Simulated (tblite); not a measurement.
# C2H5AlClNSi (SMILES Cl[C]1=C[SiH2][NH][AlH]1) at GFN2-xTB

What is the energy difference between two shapes of C2H5AlClNSi at GFN2-xTB? 

The results are computed with tblite 0.8.0.

3 further runs of the same task are left out: 3 set aside as unsound or not needed.

### 1 The structure to begin with

C2H5AlClNSi: 11 atoms, total charge 0, spin state singlet. SMILES: `Cl[C]1=C[SiH2][NH][AlH]1`. Geometry: a rough force-field guess.

Bond lengths: Cl1–C2 1.800 Å, C2–C3 1.307 Å, C3–Si4 1.837 Å, Si4–N5 1.872 Å, C2–Al6 1.935 Å, N5–Al6 1.867 Å, C3–H7 1.144 Å, Si4–H8 1.467 Å, Si4–H9 1.423 Å, N5–H10 1.076 Å, Al6–H11 1.600 Å. Some angles: Cl1–C2–C3 123.1°, Cl1–C2–Al6 128.0°, C3–C2–Al6 108.9°, C2–C3–Si4 120.1°, C3–Si4–N5 104.5°, Si4–N5–Al6 100.0°, C2–Al6–N5 106.3°, C2–C3–H7 121.9°, Si4–C3–H7 118.0°, C3–Si4–H8 111.2°.

### 2 The charge distribution at GFN2-xTB

script.py

```python
import json
import numpy as np
from tblite.interface import Calculator

symbols = ["Cl", "C", "C", "Si", "N", "Al", "H", "H", "H", "H", "H"]
numbers = np.array([17, 6, 6, 14, 7, 13, 1, 1, 1, 1, 1])
positions = np.array([  # bohr
    [1.657101, -5.299170, -2.751063],
    [0.712616, -2.334946, -1.376288],
    [2.186224, -0.993996, 0.082014],
    [1.070719, 2.025219, 1.384413],
    [-2.288458, 2.271640, 0.301411],
    [-2.494816, -0.613405, -1.719084],
    [4.205585, -1.612503, 0.542729],
    [1.085459, 1.988181, 4.155508],
    [2.421306, 4.181775, 0.513061],
    [-3.430609, 1.941694, 1.950764],
    [-5.001538, -1.662203, -3.044160],
])

tb = Calculator("GFN2-xTB", numbers, positions, charge=0, uhf=0)
tb.add("bond-orders")
tb.add("molecular-multipoles")
result = tb.singlepoint()

thr = 0.2
print(f"Energy: {result.get('energy') * 2625.4996:.8f} kJ/mol")
eps = np.atleast_2d(result.get("orbital-energies")) * 27.211386
occ = np.atleast_2d(result.get("orbital-occupations"))
filled = occ.sum(axis=0) if eps.shape[0] == 1 else occ[0]
homo = np.nonzero(filled > 0.5)[0].max()
print("  MO   occupation   energy/eV")
for i in range(max(0, homo - 4), min(eps.shape[1], homo + 5)):
    print(f"{i + 1:4d} {filled[i]:10.4f} {eps[0, i]:12.4f}")
mu = result.get("dipole") * 2.541746
print(f"Dipole moment: {np.linalg.norm(mu):.4f} D, components " + " ".join(f"{c:.4f}" for c in mu))
q = result.get("charges")
print("atom     charge    atomic energy/Eh")
for i, (s, e) in enumerate(zip(symbols, result.get("energies"))):
    print(f"{s:<2}{i + 1:<3} {q[i]:9.4f} {e:14.6f}")
bo = result.get("bond-orders")
bo = bo[..., 0] if bo.ndim == 3 else bo
print("Bond orders above {}:".format(thr))
for i in range(len(symbols)):
    for k in range(i):
        if bo[i, k] > thr:
            print(f"  {symbols[k]}{k + 1}-{symbols[i]}{i + 1}  {bo[i, k]:.3f}")
print("traceless quadrupole (xx xy yy xz yz zz, e bohr^2):", np.round(result.get("quadrupole"), 4))
out = {k: np.asarray(result.get(k)).tolist() for k in ("energy", "gradient", "charges", "dipole", "orbital-energies", "orbital-occupations", "bond-orders", "energies", "quadrupole")}
out.update(symbols=symbols, positions=(positions * 0.529177210903).tolist())
json.dump(out, open("results.json", "w"))
```

The run is started by

```bash
$ python script.py
```

What it wrote:

```text
------------------------------------------------------------
  cycle        total energy    energy error   density error
------------------------------------------------------------
      1     -16.68321743731  -1.6837777E+01   5.2625010E-01
      2     -17.03164790715  -3.4843047E-01   3.5051370E-01
      3     -17.04944017006  -1.7792263E-02   1.7390176E-01
      4     -17.06388630180  -1.4446132E-02   4.7816962E-02
      5     -17.07125398963  -7.3676878E-03   2.5134035E-02
      6     -17.07191056985  -6.5658022E-04   2.2841654E-02
      7     -17.07264393709  -7.3336724E-04   8.1756402E-03
      8     -17.07292533434  -2.8139725E-04   5.7030061E-03
      9     -17.07294060964  -1.5275301E-05   2.9131062E-03
     10     -17.07296873404  -2.8124403E-05   1.2771930E-03
     11     -17.07297077768  -2.0436341E-06   9.0580633E-04
     12     -17.07297441853  -3.6408504E-06   4.7615907E-04
     13     -17.07297524176  -8.2323210E-07   2.7200098E-04
     14     -17.07297540027  -1.5850621E-07   2.2512991E-04
     15     -17.07297550812  -1.0785769E-07   3.3250756E-05
     16     -17.07297550791   2.1854518E-10   1.9902829E-05
------------------------------------------------------------

 total:                                   0.006 sec
Energy: -44825.09036682 kJ/mol
  MO   occupation   energy/eV
  12     2.0000     -11.4525
  13     2.0000     -11.3176
  14     2.0000     -10.9214
  15     2.0000     -10.5863
  16     2.0000     -10.4856
  17     0.0000      -7.1352
  18     0.0000      -6.7078
  19     0.0000      -5.4638
  20     0.0000      -4.9682
Dipole moment: 1.8961 D, components 0.6606 1.0020 1.4679
atom     charge    atomic energy/Eh
Cl1     -0.1963      -4.647115
C 2     -0.0206      -2.057709
C 3     -0.1295      -2.125383
Si4      0.5059      -1.707313
N 5     -0.4369      -2.948824
Al6      0.3677      -1.134559
H 7      0.0303      -0.494660
H 8     -0.0800      -0.495815
H 9     -0.0521      -0.488370
H 10     0.1545      -0.460185
H 11    -0.1431      -0.513043
Bond orders above 0.2:
  Cl1-C2  0.925
  C2-C3  1.852
  C3-Si4  0.843
  Si4-N5  0.938
  C2-Al6  0.931
  N5-Al6  1.189
  C3-H7  0.960
  Si4-H8  0.879
  Si4-H9  0.881
  N5-H10  0.900
  Al6-H11  0.875
traceless quadrupole (xx xy yy xz yz zz, e bohr^2): [ 0.9038  6.7068 -5.3846 -3.5666 -6.8411  4.4808]
```

Wall time 0.12 s (1 thread of Arm Neoverse V2, shared host).

Atomic charges (e):

| atom | Mulliken |
| --- | --- |
| Cl1 | -0.196 |
| C2 | -0.021 |
| C3 | -0.130 |
| Si4 | +0.506 |
| N5 | -0.437 |
| Al6 | +0.368 |
| H7 | +0.030 |
| H8 | -0.080 |
| H9 | -0.052 |
| H10 | +0.155 |
| H11 | -0.143 |

### 3 The distorted shape: a single-point energy at GFN2-xTB

calc.py

```python
"""GFN2-xTB single point with ASE"""
import json
import numpy as np
from ase import Atoms
from ase.units import Bohr
from tblite.ase import TBLite
from ase.units import Hartree
from ase.units import Debye

molecule = Atoms(["Cl", "C", "C", "Si", "N", "Al", "H", "H", "H", "H", "H"], positions=Bohr * np.array([
    [1.613516, -5.302760, -2.700557],
    [0.719838, -2.420416, -1.347915],
    [2.182815, -0.906704, 0.072337],
    [1.101283, 2.004072, 1.379515],
    [-2.269270, 2.248666, 0.306383],
    [-2.556299, -0.640836, -1.747073],
    [4.182837, -1.558576, 0.535866],
    [1.106189, 1.968057, 4.129836],
    [2.383464, 4.236195, 0.469289],
    [-3.409194, 1.951171, 1.962743],
    [-5.018306, -1.628277, -2.970258],
]))
start = molecule.get_positions()

molecule.calc = TBLite(
    method="GFN2-xTB",
    charge=0,
    accuracy=0.1,
    max_iterations=100,
    guess="eeq",
    verbosity=0,
)
print(f"Potential energy: {molecule.get_potential_energy() / Hartree:.6f} Eh")
print(f"Dipole: {np.linalg.norm(molecule.get_dipole_moment()) / Debye:.4f} D")
for a, q in zip(molecule, molecule.get_charges()):
    print(f"{a.symbol}{a.index + 1} {q:+.4f}")
json.dump(dict(energy=molecule.get_potential_energy(), forces=molecule.get_forces().tolist(), dipole=molecule.get_dipole_moment().tolist(), charges=molecule.get_charges().tolist(),
               symbols=molecule.get_chemical_symbols(), start=start.tolist(), final=molecule.positions.tolist()), open("results.json", "w"))
```

The run is started by

```bash
$ python calc.py
```

What it wrote:

```text
Potential energy: -17.071621 Eh
Dipole: 1.3540 D
Cl1 -0.1704
C2 -0.0221
C3 -0.1359
Si4 +0.5026
N5 -0.4451
Al6 +0.3688
H7 +0.0255
H8 -0.0799
H9 -0.0598
H10 +0.1489
H11 -0.1326
```

It took 0.14 s on 1 thread of Arm Neoverse V2, shared host.

### 4 Results

Level: GFN2-xTB.

```
                                 quantity         value
                first shape: total energy  -17.07298 Eh
               first shape: dipole moment        1.90 D
                 first shape: HOMO energy     -10.49 eV
                 first shape: LUMO energy      -7.14 eV
               first shape: HOMO–LUMO gap       3.35 eV
    first shape: largest force on an atom    3.449 eV/Å
            distorted shape: total energy  -17.07162 Eh
           distorted shape: dipole moment        1.35 D
distorted shape: largest force on an atom    4.556 eV/Å
   energy change with the atoms displaced      0.037 eV
```

With the atoms displaced the energy rises by 0.04 eV (3.6 kJ/mol). The first shape isn't relaxed at this level, so the change isn't measured from a minimum. The largest force (first shape) is 3.45 eV/Å: the shape isn't a stationary point for this species at this level.
